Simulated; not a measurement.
# GdRe: a trial structure relaxed

The task: take a trial cell of GdRe to zero force and stress.

Method: DFT PBE, scalar-relativistic, plane waves, PAW.

### 1 The starting structure

Symmetry: Pm-3m, No. 221, cubic system. Conventional cell: a = 3.468 Å, b = 3.468 Å, c = 3.468 Å, α = 90.00°, β = 90.00°, γ = 90.00°. Gd (site symmetry m-3m) is surrounded by 8 Re at 3.00 Å. Re (site symmetry m-3m) is surrounded by 8 Gd at 3.00 Å.

Coordinates:

```xyz
2
Lattice="3.4680 0.0000 0.0000 0.0000 3.4680 0.0000 0.0000 0.0000 3.4680" Properties=species:S:1:pos:R:3 pbc="T T T"
Gd    0.0000    0.0000    0.0000
Re    1.7340    1.7340    1.7340
```

The cell is invented: species swapped into a database cell of TaTc (Pm-3m, No. 221), with Gd on the Ta sites and Re on the Tc sites. The dimensions are guesses.

### 2 Probe: one point on a coarse mesh

File input.yaml:

```yaml
crystal:
  lattice:
    - [3.46795068, 0.0, 0.0]
    - [0.0, 3.46795068, 0.0]
    - [0.0, 0.0, 3.46795068]
  atoms:
    - { symbol: Gd, position: [0.0, 0.0, 0.0], spin: 7.0 }
    - { symbol: Re, position: [0.5, 0.5, 0.5] }
basis:
  ecutwfc: 420
kpoints:
  mp_grid: { grid: [6, 6, 6] }
hamiltonian:
  xc: pbe
scf:
  occupations: { method: gaussian, width: 0.1 }
  lower_state_search: "off"
output:
  forces: true
  stress: true
  eigenvalues: true
  populations: true
magnetization:
  spin_polarized: true
```

The run is started by

```
dft run input.yaml --threads 1 --pin off --max-ram 2560MiB --backend cpu --events-out ev --progress --plain --runs-dir out
```

Output:

```text
Warning: RAYON_NUM_THREADS=1 ignored (pool sized by the plan → 1); use --threads N
Gd: projections on atomic orbitals take those of the free atom [Kr 4d10] 4f7 5s2 5p6 5d1 6s2, of charge +0.00 (hamiltonian.pseudopotentials.projection_atoms); the dataset's partial waves leave at most 2.5e-4 of an orbital's norm unspanned inside its sphere
Engine: dft, x86_64-unknown-linux-gnu
Pseudopotentials: kind: paw
Pseudopotential: Gd, paw, valence charge 18, recommended cutoff 420 eV (normal), Gd.paw
Pseudopotential: Re, paw, valence charge 15, recommended cutoff 420 eV (normal), Re.paw
Functional definition: PBE
  parameter kappa = 0.804
  parameter beta = 0.06672455060314922
  exchange = pbe_x(kappa = kappa, mu = beta*pi^2/3)
  correlation = pbe_c(beta = beta)
Crystal: 2 atoms, lattice volume = 41.708 Å³
Basis set: ecut = 420 eV, 799 PW (Γ), exchange–correlation on 48×48×48 points (8 copies of the dense FFT grid, shifted against one another)
Bands: 24, of which v1, the nominal top of the filled ones, is band 17 counted from 1 (16 counted from 0)
Symmetry: 48 space group operations
Space group: Pm-3m (ITA 221), of the structure as read, at distance tolerance 3.5e-5 Å
Magnetic group: BNS 221.92 (UNI 1594), of the structure as read, at distance tolerance 3.5e-5 Å
k-points: 20 of 216
Non-local potential: Gd, projectors of the file, l = 0: 3, l = 1: 2, l = 2: 2, l = 3: 3
Non-local potential: Re, projectors of the file, l = 0: 3, l = 1: 2, l = 2: 2, l = 3: 1
PAW form: soft (Blöchl's): semilocal exchange-correlation on the pseudo side does not see the compensation charge
PAW one-centre angular grid: Gd, 590 points (default); XC on 64 Gauss nodes
PAW one-centre angular grid: Re, 590 points (default); XC on 64 Gauss nodes
Initial density: superposition of atomic densities (chi_scale 0.1, normalization cell)
Starting moments: Σ|m| = 7 μB on 1 of 2 sites
Initial wavefunctions: pseudopotential atomic-orbital guess
Functional: x = pbe(κ = 0.804, μ = 0.2195149727645171), c = pbe(β = 0.06672455060314922)
SCF iter   1: F=—  HF=-20197.032038 eV  |F-HF|=—  |Δ(HF+E_count)|=         —  Δρ=2.61e-1 (↑1.40e-1 ↓2.61e-1)  dr2=7.37e0  dr2_m=1.50e1  M=6.553 μB ∫|m|=7.211 μB  β_m=0.66  ethr=3.10e-3  ⟨swp⟩=4.9  Hψ=3535  notcnv=0
Mixer restart at iter 1: flushing history
preconditioner: auto → Kerker (q_TF=auto, 2.624 Å⁻¹)  [metal: Δε(μ)=0.042 eV  Ē_g=8.730 eV  σ=0.100 eV  W_gap=0.23  n_scr=18 (ndim 8)  ℏωp=27.6 eV  f_vac=0.000  D(μ)=5.00/eV (n_scr^D=80)]
spin=Collinear: Kerker preconditioning applied to the charge; magnetization (m = ρ↑ − ρ↓) channel mixes plain (no charge-response kernel on spin).
SCF iter   2: F=—  HF=-20195.729274 eV  |F-HF|=—  |Δ(HF+E_count)|=    1.30e0  Δρ=1.05e-1 (↑1.02e-1 ↓1.05e-1)  dr2=4.08e-1  dr2_m=3.98e0  M=6.662 μB ∫|m|=7.349 μB  β_m=1.00  ethr=3.10e-3  ⟨swp⟩=2.8  Hψ=2275  notcnv=0  defer=39
SCF iter   3: F=—  HF=-20195.008807 eV  |F-HF|=—  |Δ(HF+E_count)|=   7.20e-1  Δρ=2.51e-2 (↑1.00e-2 ↓2.51e-2)  dr2=3.24e-1  dr2_m=5.25e-2  M=6.449 μB ∫|m|=7.478 μB  β_m=1.00  ethr=1.24e-3  ⟨swp⟩=2.5  Hψ=2059  notcnv=0  defer=39
SCF iter   4: F=—  HF=-20196.973185 eV  |F-HF|=—  |Δ(HF+E_count)|=    1.96e0  Δρ=1.30e-2 (↑1.04e-2 ↓1.30e-2)  dr2=2.78e-1  dr2_m=4.67e-3  M=6.308 μB ∫|m|=7.604 μB  β_m=0.30  ethr=9.80e-4  ⟨swp⟩=2.5  Hψ=1479  notcnv=0  defer=39
Mixer restart at iter 4: flushing history
spin-set hold released at iteration 4 (site moments contracting): the magnetisation degrees of freedom join the quasi-Newton model from the next iteration; the mixer history was flushed
SCF iter   5: F=—  HF=-20198.078602 eV  |F-HF|=—  |Δ(HF+E_count)|=    1.11e0  Δρ=5.67e-3 (↑4.05e-3 ↓5.67e-3)  dr2=3.21e-2  dr2_m=2.84e-3  M=6.299 μB ∫|m|=7.617 μB  β_m=0.65  ethr=8.42e-4  ⟨swp⟩=2.0  Hψ=1597  notcnv=0  defer=39
SCF iter   6: F=—  HF=-20199.420102 eV  |F-HF|=—  |Δ(HF+E_count)|=    1.34e0  Δρ=2.65e-2 (↑2.65e-2 ↓1.65e-2)  dr2=8.76e-1  dr2_m=2.35e-2  M=6.166 μB ∫|m|=7.732 μB  β_m=0.48  ethr=9.72e-5  ⟨swp⟩=4.0  Hψ=2744  notcnv=0  defer=28
SCF iter   7: F=—  HF=-20199.138564 eV  |F-HF|=—  |Δ(HF+E_count)|=   2.82e-1  Δρ=3.18e-3 (↑1.92e-3 ↓3.18e-3)  dr2=7.66e-3  dr2_m=1.51e-3  M=6.225 μB ∫|m|=7.743 μB  β_m=0.60  ethr=9.72e-5  ⟨swp⟩=3.5  Hψ=2478  notcnv=0  defer=28
SCF iter   8: F=—  HF=-20199.138716 eV  |F-HF|=—  |Δ(HF+E_count)|=   1.52e-4  Δρ=1.43e-3 (↑1.39e-3 ↓1.43e-3)  dr2=6.15e-4  dr2_m=6.34e-4  M=6.201 μB ∫|m|=7.768 μB  β_m=0.80  ethr=2.32e-5  ⟨swp⟩=2.0  Hψ=1401  notcnv=0  defer=28
SCF iter   9: F=—  HF=-20199.139602 eV  |F-HF|=—  |Δ(HF+E_count)|=   8.86e-4  Δρ=7.39e-4 (↑6.21e-4 ↓7.39e-4)  dr2=3.81e-5  dr2_m=1.65e-4  M=6.169 μB ∫|m|=7.805 μB  β_m=0.90  ethr=1.86e-6  ⟨swp⟩=2.0  Hψ=1502  notcnv=0  defer=28
SCF iter  10: F=—  HF=-20199.139878 eV  |F-HF|=—  |Δ(HF+E_count)|=   2.76e-4  Δρ=2.75e-4 (↑2.75e-4 ↓2.15e-4)  dr2=2.01e-5  dr2_m=2.11e-5  M=6.149 μB ∫|m|=7.831 μB  β_m=0.95  ethr=1.15e-7  ⟨swp⟩=2.3  Hψ=1659  notcnv=0  defer=28
SCF iter  11: F=—  HF=-20199.139918 eV  |F-HF|=—  |Δ(HF+E_count)|=   4.01e-5  Δρ=1.51e-4 (↑7.85e-5 ↓1.51e-4)  dr2=4.96e-6  dr2_m=4.42e-6  M=6.141 μB ∫|m|=7.841 μB  β_m=0.97  ethr=6.09e-8  ⟨swp⟩=2.3  Hψ=1544  notcnv=0  defer=28
SCF iter  12: F=—  HF=-20199.139926 eV  |F-HF|=—  |Δ(HF+E_count)|=   7.77e-6  Δρ=8.76e-5 (↑5.89e-5 ↓8.76e-5)  dr2=3.70e-6  dr2_m=8.50e-7  M=6.139 μB ∫|m|=7.845 μB  β_m=0.92  ethr=1.50e-8  ⟨swp⟩=2.0  Hψ=1564  notcnv=0  defer=28
SCF iter  13: F=—  HF=-20199.139926 eV  |F-HF|=—  |Δ(HF+E_count)|=   3.81e-7  Δρ=9.89e-6 (↑8.57e-6 ↓9.89e-6)  dr2=3.42e-8  dr2_m=2.14e-8  M=6.137 μB ∫|m|=7.847 μB  β_m=0.96  ethr=3.03e-10  ⟨swp⟩=7.2  Hψ=4783  notcnv=0
SCF iter  14: F=-20199.139926 eV  HF=-20199.139926 eV  |F-HF|=1.56e-8  |Δ(HF+E_count)|=   8.19e-8  Δρ=3.63e-6 (↑3.12e-6 ↓3.63e-6)  dr2=2.18e-8  dr2_m=1.21e-10  M=6.136 μB ∫|m|=7.847 μB  ethr=1.04e-10  ⟨swp⟩=4.7  Hψ=3462  notcnv=0
SCF 1 converged in 14 iterations: F = -20199.139926 eV  dr2 = 2.18e-8
SCF converged after 14 iterations
Magnetization: 6.1364 μB (19.5682 up, 13.4318 down)
Absolute magnetization: 7.8473 μB (∫|ρ↑−ρ↓|, with the PAW one-centre terms)
Spin contamination: 0.7529 ħ² per cell (⟨S²⟩ above its minimum at these occupations)
Per-site moments (μB) at R_I (Å): [(6.91666698504236, 1.2388750225300016), (-0.7687192286546141, 1.2388750225300016)]
Free energy (F): -20199.139926 eV
Harris-Foulkes:  -20199.139926 eV  (|F-HF|=1.56e-8)
Internal energy: -20199.127090 eV  (E = F + TS)
E sigma→0 (E₀):  -20199.133508 eV
Entropy (-TS):   -0.012835 eV (-6.418 meV/atom)
Fermi energy:    17.574903 eV
--- Per-component energies (eV) ---
  E_band       = -65.338608
  E_kinetic    = 946.022703
  E_local      = -2667.265585  (includes V_loc(G=0)·N_el)
  E_nonlocal   = 340.920135
  E_hartree    = 1059.682219
  E_xc         = -636.831427
  E_vxc        = -556.750149  (∫ρ·V_xc dr)
  E_paw        = -15108.711728  (= ΣΔE_a)
  E_vpaw       = -247.625352  (= ΣTr[D̂ρ^β])
  E_aug_tail   = -0.000071  (compensation charges beyond the density's cutoff)
  E_ewald      = -4132.943336
  E_smearing   = -0.012835  (= −TS)
  E_closure    = 0.000000  (closes the sum)
  Σ components = -20199.139926   (vs F -20199.139926, Δ=0.00e0)
--- Forces (eV/Å), atoms counted from 1 ---
  atom   1  Gd    -0.00000000     0.00000000     0.00000000
  atom   2  Re     0.00000000    -0.00000000    -0.00000000
  max |Σ_I F_I| component: 3.94e-30 eV/Å
--- Stress (GPa, compression-positive) ---
       -0.748061       0.000000       0.000000
        0.000000      -0.748061       0.000000
        0.000000       0.000000      -0.748061
  P = ⅓ Tr σ = -0.7481 GPa (-7.481 kbar)
--- Band table (eV; the first three rows and the last of 40) ---
  k-point 0 ↑: bands = ["-61.1770", "-26.0191", "-23.0130", "-23.0130", "-23.0130", "-3.2807", "-3.2807", "-3.2807", "11.4414", "14.4217", "14.4217", "14.4217", "14.4348", "14.4348", "14.4621", "14.4621", "14.4621", "14.5008", "17.9291", "17.9291", "17.9291", "21.4688", "21.4688", "25.0281"]
  k-point 1 ↑: bands = ["-61.1766", "-26.0142", "-23.0209", "-23.0115", "-23.0115", "-3.4542", "-3.2747", "-3.2747", "12.0217", "14.2119", "14.4069", "14.4178", "14.4178", "14.4662", "14.4662", "14.4705", "14.8999", "14.9094", "17.9136", "17.9136", "18.1326", "20.7467", "21.6738", "22.9611"]
  k-point 2 ↑: bands = ["-61.1760", "-26.0045", "-23.0363", "-23.0085", "-23.0085", "-3.7822", "-3.2627", "-3.2627", "13.4952", "14.1299", "14.3869", "14.3878", "14.3878", "14.4150", "14.5001", "14.5001", "15.6689", "15.7319", "17.9625", "17.9625", "18.6001", "19.2392", "20.9806", "21.0808"]
  k-point 19 ↓: bands = ["-61.5193", "-23.5165", "-23.5165", "-23.5165", "-22.8626", "-1.6529", "-1.6529", "-1.6529", "16.7070", "16.7070", "16.7070", "17.2232", "17.2232", "17.2232", "18.7960", "19.3138", "19.3138", "19.5590", "19.5590", "19.5590", "19.7023", "19.7023", "19.7023", "22.3459"]
--- Löwdin populations: 2 sites ---
  site symbol       q [e]    m [muB]
     0     Gd     18.1280     7.0868
     1     Re     14.7791    -0.9373
  spilling = 0.002815 (of n_electrons = 33.000000)
```

Wall time 2.8 s (1 thread of Intel Xeon Platinum 8488C (Sapphire Rapids), shared host); peak memory 0.35 GiB.

Per atom:

```tsv
atom	moment in the atom's sphere (μB)	Löwdin electrons
Gd1	6.92	18.13
Re2	-0.77	14.78
```

Read-out: pressure -0.7 GPa, largest force 0.00 eV/Å, gap on this mesh none (metal). The coarse relaxation is skipped.

(Part 1 of 2 ends here.)
